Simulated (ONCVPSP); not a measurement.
# An ONCV potential for Ga, from input to tests

Do these settings give a usable potential? It is generated, then checked for transferability, scattering, ghosts and hardness.

The numbers are computed with ONCVPSP 4.0.1.1 (patched build) (PBE, scalar-relativistic, spin-unpolarised reference atom).

## 1. The design

The settings as typed:

| Item | Value |
| --- | --- |
| element | gallium (Ga, Z = 31) |
| type | optimised norm-conserving Vanderbilt (ONCV) |
| frozen core | [Ar] |
| valence charge | 13 |
| reference configuration | 3d10 4s2 4p1 |
| partial waves | 4s: rc 1.90 bohr, ncon 4, nbas 8, qcut 3.8 1/bohr, 2 projectors, debl 0.7 Ha; 4p: rc 2.30 bohr, ncon 3, nbas 7, qcut 4.2 1/bohr, 2 projectors, debl 2.2 Ha; 3d: rc 1.05 bohr, ncon 4, nbas 9, qcut 12.8 1/bohr, local |
| local potential | the d channel |
| core correction | Teter function fitted to the true core (icmod 2), fcfact 0.55 |

## 2. The generation run

Ga.dat

```
# ATOM AND REFERENCE CONFIGURATION
# atsym  z   nc   nv     iexc    psfile
  Ga 31.00    5    3        4      upf
#
#   n    l    f
    1    0    2.00
    2    0    2.00
    2    1    6.00
    3    0    2.00
    3    1    6.00
    3    2   10.00
    4    0    2.00
    4    1    1.00
#
# PSEUDOPOTENTIAL AND OPTIMIZATION
# lmax
    2
#
#   l,   rc,      ep,       ncon, nbas, qcut
    0    1.90    0.00    4    8    3.80
    1    2.30    0.00    3    7    4.20
    2    1.05    0.00    4    9   12.80
#
# LOCAL POTENTIAL
# lloc, lpopt,  rc(5),   dvloc0
    2    5    1.05    0.00
#
# VANDERBILT-KLEINMAN-BYLANDER PROJECTORs
# l, nproj, debl
    0    2    0.70
    1    2    2.20
    2    0    3.60
#
# MODEL CORE CHARGE
# icmod, fcfact, rcfact
    2    0.55    0.90
#
# LOG DERIVATIVE ANALYSIS
# epsh1, epsh2, depsh
   -2.00    5.00    0.02
#
# OUTPUT GRID
# rlmax, drl
    6.00    0.01
#
# TEST CONFIGURATIONS
# ncnf
    4
# nvcnf
#   n    l    f
    3
    3    2   10.00
    4    0    2.00
    4    1    0.00
#
    3
    3    2   10.00
    4    0    1.00
    4    1    0.00
#
    3
    3    2   10.00
    4    0    0.00
    4    1    0.00
#
    3
    3    2   10.00
    4    0    2.00
    4    1    0.50
#
```

Run with:

```sh
$ oncvpsp.x < Ga.dat > Ga.out
```

The output, Ga.out (without the consistency checks and plot data):

```text
ONCVPSP  (Optimized Norm-Conservinng Vanderbilt PSeudopotential)
scalar-relativistic version 4.0.1.1, modified

#   n    l    f        energy (Ha)
    1    0    2.00    -3.7594425E+02
    2    0    2.00    -4.6389588E+01
    2    1    6.00    -4.0381495E+01
    3    0    2.00    -5.4435284E+00
    3    1    6.00    -3.6330117E+00
    3    2   10.00    -7.0391502E-01
    4    0    2.00    -3.2885947E-01
    4    1    1.00    -9.4783800E-02

Reference configufation results
  iterations    31
  all-electron total energy (Ha)   -1.94393780D+03

Begin loop to  construct optimized pseudo wave functions
and semi-local pseudopoentials for all angular momenta

   Wellstate for l =  0  n =  5
     eigenvalue =   0.3711
     asymptotic potential =   0.8711
     half-point radius =  5.0986

Calculating optimized projector #   1

 for l=   0

    Fraction of norm inside rc  0.351943
    Optimizing pswf for qcut=   3.79 a_B^-1,  ecut=   7.19 Ha
    Residual kinetic energy error=  7.49D-04 Ha

    Energy error per electron        Cutoff
         Ha          eV             Ha
         0.01000     0.27211        4.54
         0.00100     0.02721        6.97
         0.00010     0.00272       27.15
         0.00001     0.00027       47.21

Calculating optimized projector #   2

 for l=   0

    Fraction of norm inside rc  0.155060
    Optimizing pswf for qcut=   3.79 a_B^-1,  ecut=   7.19 Ha
    Residual kinetic energy error=  7.70D-04 Ha

    Energy error per electron        Cutoff
         Ha          eV             Ha
         0.01000     0.27211        4.62
         0.00100     0.02721        6.95
         0.00010     0.00272       16.11
         0.00001     0.00027       58.90

   Wellstate for l =  1  n =  6
     eigenvalue =   2.1052
     asymptotic potential =   2.6052
     half-point radius =  4.1972

Calculating optimized projector #   1

 for l=   1

    Fraction of norm inside rc  0.247866
    Optimizing pswf for qcut=   4.20 a_B^-1,  ecut=   8.84 Ha
    Residual kinetic energy error=  7.82D-06 Ha

    Energy error per electron        Cutoff
         Ha          eV             Ha
         0.01000     0.27211        1.36
         0.00100     0.02721        2.77
         0.00010     0.00272        6.58
         0.00001     0.00027        9.03

Calculating optimized projector #   2

 for l=   1

    Fraction of norm inside rc  0.152748
    Optimizing pswf for qcut=   4.20 a_B^-1,  ecut=   8.84 Ha
    Residual kinetic energy error=  2.45D-04 Ha

    Energy error per electron        Cutoff
         Ha          eV             Ha
         0.01000     0.27211        5.72
         0.00100     0.02721        7.70
         0.00010     0.00272       13.44
         0.00001     0.00027       37.69

Calculating optimized projector #   1

 for l=   2

    Fraction of norm inside rc  0.769736
    Optimizing pswf for qcut=  12.79 a_B^-1,  ecut=  81.81 Ha
    Residual kinetic energy error=  3.14D-04 Ha

    Energy error per electron        Cutoff
         Ha          eV             Ha
         0.01000     0.27211       66.22
         0.00100     0.02721       76.28
         0.00010     0.00272      159.03
         0.00001     0.00027      291.16

Construct Vanderbilt / Kleinmman-Bylander projectors

B matrix Hermiticity error, ll=   0
   1   2    3.0583E-05

  Orthonormal projector coefficients  1.3497E+01  9.3799E-01

B matrix Hermiticity error, ll=   1
   1   2   -7.3488E-05

  Orthonormal projector coefficients  9.5911E+00  4.2487E-01

Model core correction analysis
  based on d2Exc/dn_idn_j

d2excae - all-electron derivatives

   -3.047205D-02   -5.957693D-03   -2.348697D-03
   -5.956985D-03   -3.252014D-02   -2.437352D-02
   -2.348232D-03   -2.437046D-02   -2.832252D-02

d2excps - pseudofunction derivatives with no core correction

   -4.815028D-02   -6.448053D-03   -2.408962D-03
   -6.447071D-03   -3.357361D-02   -2.475204D-02
   -2.408476D-03   -2.474958D-02   -2.845732D-02

rms 2nd derivative error    5.910655E-03

amplitude prefactor, scale prefactor
    1.0428    2.1950

d2excps - pseudofunction derivatives with core correction

   -3.551927D-02   -5.885890D-03   -2.252180D-03
   -5.885230D-03   -3.269296D-02   -2.443240D-02
   -2.251706D-03   -2.442958D-02   -2.833783D-02

rms 2nd derivative error    1.684582E-03

Pseudoatom total energy  -75.986491

Diagnostic tests using Vanderbilt-Kleinman-Bylander pseudopotentials
  1 or more projectors used as specified by nproj input data

   l    rcore       rmatch      e in        delta e   norm test  slope test

   0   1.9004948   1.9581979  -0.3288595  -0.0000014   1.0000274   1.0000678
   0   1.9004948   1.9581979   0.3711405   0.0000014   1.0001087   1.0001087

   1   2.3014527   2.3713298  -0.0947838   0.0000060   1.0000451   0.9996406
   1   2.3014527   2.3713298   2.1052162   0.0000386   1.0001081   1.0001081

   2   1.0511546   1.0830699  -0.7039150  -0.0000091   0.9999967   1.0000197

 Testing for bound ghosts
   n   l    E NL Schr. Eq   E Basis Diag.   E Cutoff

       0                      -10.960046     72.16  WARNING - GHOST(-)
   1   0       -0.328861       -0.323193     72.16

       1                       -1.104844     41.63  WARNING - GHOST(-)
   2   1       -0.094778       -0.082415     41.63

 Testing for highly-localized positive-energy ghosts
       l    <radius>/rc     E Basis Diag.   E Cutoff

Test configuration 0

   n   l     f        eae           eps        diff
   1   0  2.0000 -375.94425129
   2   0  2.0000  -46.38958798
   2   1  6.0000  -40.38149478
   3   0  2.0000   -5.44352838
   3   1  6.0000   -3.63301169
   3   2 10.0000   -0.70391502   -0.70392414   -9.11D-06
   4   0  2.0000   -0.32885947   -0.32886085   -1.38D-06
   4   1  1.0000   -0.09478380   -0.09477782    5.98D-06

    Total energies and differences
      AE_ref= -1.94393780D+03  AE_tst= -1.94393780D+03  dif=  0.00D+00
      PS_ref= -7.59864912D+01  PS_tst= -7.59864912D+01  dif= -1.42D-14
      PSP excitation error=  1.42D-14

Test configuration 1

   n   l     f        eae           eps        diff
   1   0  2.0000 -376.25088414
   2   0  2.0000  -46.69347132
   2   1  6.0000  -40.68571976
   3   0  2.0000   -5.74784119
   3   1  6.0000   -3.93746457
   3   2 10.0000   -1.00775638   -1.00647177    1.28D-03
   4   0  2.0000   -0.60019325   -0.60030723   -1.14D-04

    Total energies and differences
      AE_ref= -1.94393780D+03  AE_tst= -1.94372876D+03  dif=  2.09D-01
      PS_ref= -7.59864912D+01  PS_tst= -7.57774180D+01  dif=  2.09D-01
      PSP excitation error= -3.59D-05

Test configuration 2

   n   l     f        eae           eps        diff
   1   0  2.0000 -376.70002363
   2   0  2.0000  -47.13262576
   2   1  6.0000  -41.12570041
   3   0  2.0000   -6.19075951
   3   1  6.0000   -4.38038008
   3   2 10.0000   -1.44638641   -1.44243021    3.96D-03
   4   0  1.0000   -0.95804225   -0.95835207   -3.10D-04

    Total energies and differences
      AE_ref= -1.94393780D+03  AE_tst= -1.94295231D+03  dif=  9.85D-01
      PS_ref= -7.59864912D+01  PS_tst= -7.50006509D+01  dif=  9.86D-01
      PSP excitation error= -3.50D-04

Test configuration 3

psatom: WARNING lschvkbb convergence error n,l,iter=   2   1   4
ea(ii),et,emin,emax -1.031007E-01 -1.134108E-01 -1.134108E-01 -1.134108E-01
run_config: WARNING for fully non-local PS atom, stg. 1
 WARNING no output for configuration 4

Test configuration 4

   n   l     f        eae           eps        diff
   1   0  2.0000 -376.08603799
   2   0  2.0000  -46.53045542
   2   1  6.0000  -40.52248217
   3   0  2.0000   -5.58454472
   3   1  6.0000   -3.77408849
   3   2 10.0000   -0.84483076   -0.84434276    4.88D-04
   4   0  2.0000   -0.45671221   -0.45675307   -4.09D-05
   4   1  0.5000   -0.20660640   -0.20661314   -6.74D-06

    Total energies and differences
      AE_ref= -1.94393780D+03  AE_tst= -1.94386319D+03  dif=  7.46D-02
      PS_ref= -7.59864912D+01  PS_tst= -7.59118710D+01  dif=  7.46D-02
      PSP excitation error= -8.12D-06
```

It took 3 s on 1 thread of Neoverse-V2, shared host.

All-electron and pseudo partial waves u(r) = r·R(r), from the program's wave files:

```
r (bohr)    4p AE   4p PS
   0.115   0.1224  0.0027
   0.230   0.0058  0.0108
   0.345  -0.1406  0.0245
   0.460  -0.2041  0.0438
   0.575  -0.1901  0.0685
   0.690  -0.1298  0.0984
   0.805  -0.0483  0.1330
   0.920   0.0390  0.1715
   1.035   0.1237  0.2130
   1.150   0.2016  0.2564
   1.265   0.2709  0.3004
   1.380   0.3312  0.3437
   1.495   0.3827  0.3850
   1.610   0.4261  0.4233
   1.725   0.4620  0.4577
   1.840   0.4912  0.4874
   1.955   0.5143  0.5120
   2.070   0.5320  0.5311
   2.185   0.5449  0.5448
   2.300   0.5536  0.5536
   2.415   0.5585  0.5585
   2.530   0.5602  0.5602
   2.645   0.5591  0.5591
   2.760   0.5556  0.5556
   2.875   0.5500  0.5500
   2.990   0.5426  0.5426
```

Densities times 4π (e/bohr³); a dash where the program caps the true core:

| r (bohr) | pseudo valence | true core | model core |
| --- | --- | --- | --- |
| 0.115 | 1.364 | – | 52.11 |
| 0.345 | 39.9 | 103.1 | 40.54 |
| 0.575 | 46.06 | 43.46 | 24.23 |
| 0.805 | 15.75 | 13.67 | 10.8 |
| 1.035 | 5.568 | 3.397 | 3.379 |
| 1.265 | 2.474 | 0.7942 | 0.6552 |
| 1.495 | 1.291 | 0.1843 | 0.05521 |
| 1.725 | 0.7714 | 0.04318 | 4.59e-05 |
| 1.955 | 0.4987 | 0.01028 | 0.001111 |
| 2.185 | 0.3367 | 0.002484 | 0.0001502 |
| 2.415 | 0.2323 | 0.0006088 | 2.596e-05 |
| 2.645 | 0.1621 | 0.0001513 | 3.635e-05 |
| 2.875 | 0.114 | 3.796e-05 | 2.412e-07 |

## 3. The configuration tests of the same run

1 test gave no usable energy difference (3d10 4s0 4p0).

Energies count from the reference configuration 3d10 4s2 4p1; the error is all-electron less pseudo.

| valence configuration | charge | ΔE all-electron (eV) | error AE − PS (meV) |
| --- | --- | --- | --- |
| 3d10 4s2 4p0 | +1 | 5.688 | -1.0 |
| 3d10 4s1 4p0 | +2 | 26.817 | -9.5 |
| 3d10 4s2 4p0.5 | +0.5 | 2.030 | -0.2 |

## 4. Logarithmic derivatives

Taken from the files of the generation run. The phase is arctan(r·R′/R) of the radial function R, unwrapped, with energies in Ha. A pole is an energy at which the radial function vanishes at the test radius. The pseudo phase is shifted by a multiple of π to meet the all-electron one at the reference energy. Levels narrower than the energy grid can be missing from the poles. The last column is the largest difference on the grid between −0.5 and +0.5 Ha.

```tsv
channel	radius (bohr)	reference (Ha)	poles AE	poles PS	window around the reference with phases within 0.05 rad (Ha)	largest difference near zero (rad)
s	1.92	-0.33	1.62	1.61	below 3.3	0.000
p	2.33	-0.09	1.19	-1.10, 1.19	above -1.1	0.001
d	1.06	-0.70	0.70	0.88	-1.6 to 1.4	0.018
```

Phases (rad) along the scan:

```
E (Ha)    d AE    d PS    p AE    p PS
 -1.98   0.084   0.165   1.264   4.403
 -1.62  -0.331  -0.278   1.210   4.349
 -1.26  -0.728  -0.711   1.123   4.256
 -0.90  -1.023  -1.022   0.957   0.961
 -0.54  -1.223  -1.222   0.542   0.543
 -0.18  -1.361  -1.355  -0.443  -0.442
  0.18  -1.462  -1.449  -1.121  -1.120
  0.54  -1.541  -1.518  -1.374  -1.374
  0.90  -1.606  -1.573  -1.501  -1.501
  1.26  -1.662  -1.619  -1.586  -1.586
  1.62  -1.714  -1.658  -1.661  -1.661
  1.98  -1.764  -1.693  -1.745  -1.745
  2.34  -1.814  -1.725  -1.873  -1.873
  2.70  -1.867  -1.756  -2.160  -2.161
  3.06  -1.925  -1.786  -3.110  -3.125
  3.42  -1.991  -1.816  -4.097  -4.109
  3.78  -2.069  -1.848  -4.390  -4.399
  4.14  -2.165  -1.881  -4.511  -4.518
  4.50  -2.286  -1.917  -4.577  -4.585
  4.86  -2.443  -1.956  -4.622  -4.630
```

## 5. Plane-wave cutoff and ghosts

From the same output: the cutoffs (Ha) at which the residual kinetic energy of the hardest occupied pseudo-wave falls to 1 and 0.1 mHa per electron are 76 Ha and 159 Ha.

The program's own ghost test: GHOST(-) flagged for s at -298.2 eV, p at -30.1 eV; no localised positive-energy state flagged.

Cutoff (Ha) at which the first wave of each channel reaches a given error (Ha per electron):

```
  error     s    p      d
1.0e-02   4.5  1.4   66.2
3.2e-03   5.7  1.8   71.4
1.0e-03   7.0  2.8   76.3
3.2e-04  11.8  5.2   82.6
1.0e-04  27.2  6.6  159.0
3.2e-05  42.7  7.6  266.6
1.0e-05  47.2  9.0  291.2
```

## 6. What came out

| quantity | value |
| --- | --- |
| cutoffs for 1 and 0.1 mHa per electron, occupied waves | 76 Ha and 159 Ha |
| bound ghosts | s at -298.24 eV, p at -30.06 eV |
| GHOST(+) flags | none at low energy |
| largest test error (AE − PS) | -9.5 meV, for 3d10 4s1 4p0 (1 test unsolved) |
| largest phase difference near zero energy, channels read | 0.018 rad |
| rms error of d²Exc/dn², without and with the model core | 5.91 and 1.68 mHa |

A bound ghost (s, p) makes it unfit for use: electrons can fall into a state that the atom doesn't have. By total energies transferability is good where solved: the largest error is 9.5 meV on 26.8 eV, for 3d10 4s1 4p0. Atomic tests can pass in spite of a ghost, since they solve only for the levels asked. Of the tests 1 gave no usable energy difference, which is a warning in itself. It counts as very hard, with 76 Ha needed at the looser tolerance. At the looser tolerance the 3d wave is the slowest; 4s needs 7 Ha. Near zero energy the phases of the channels with partial waves agree within 0.018 rad.
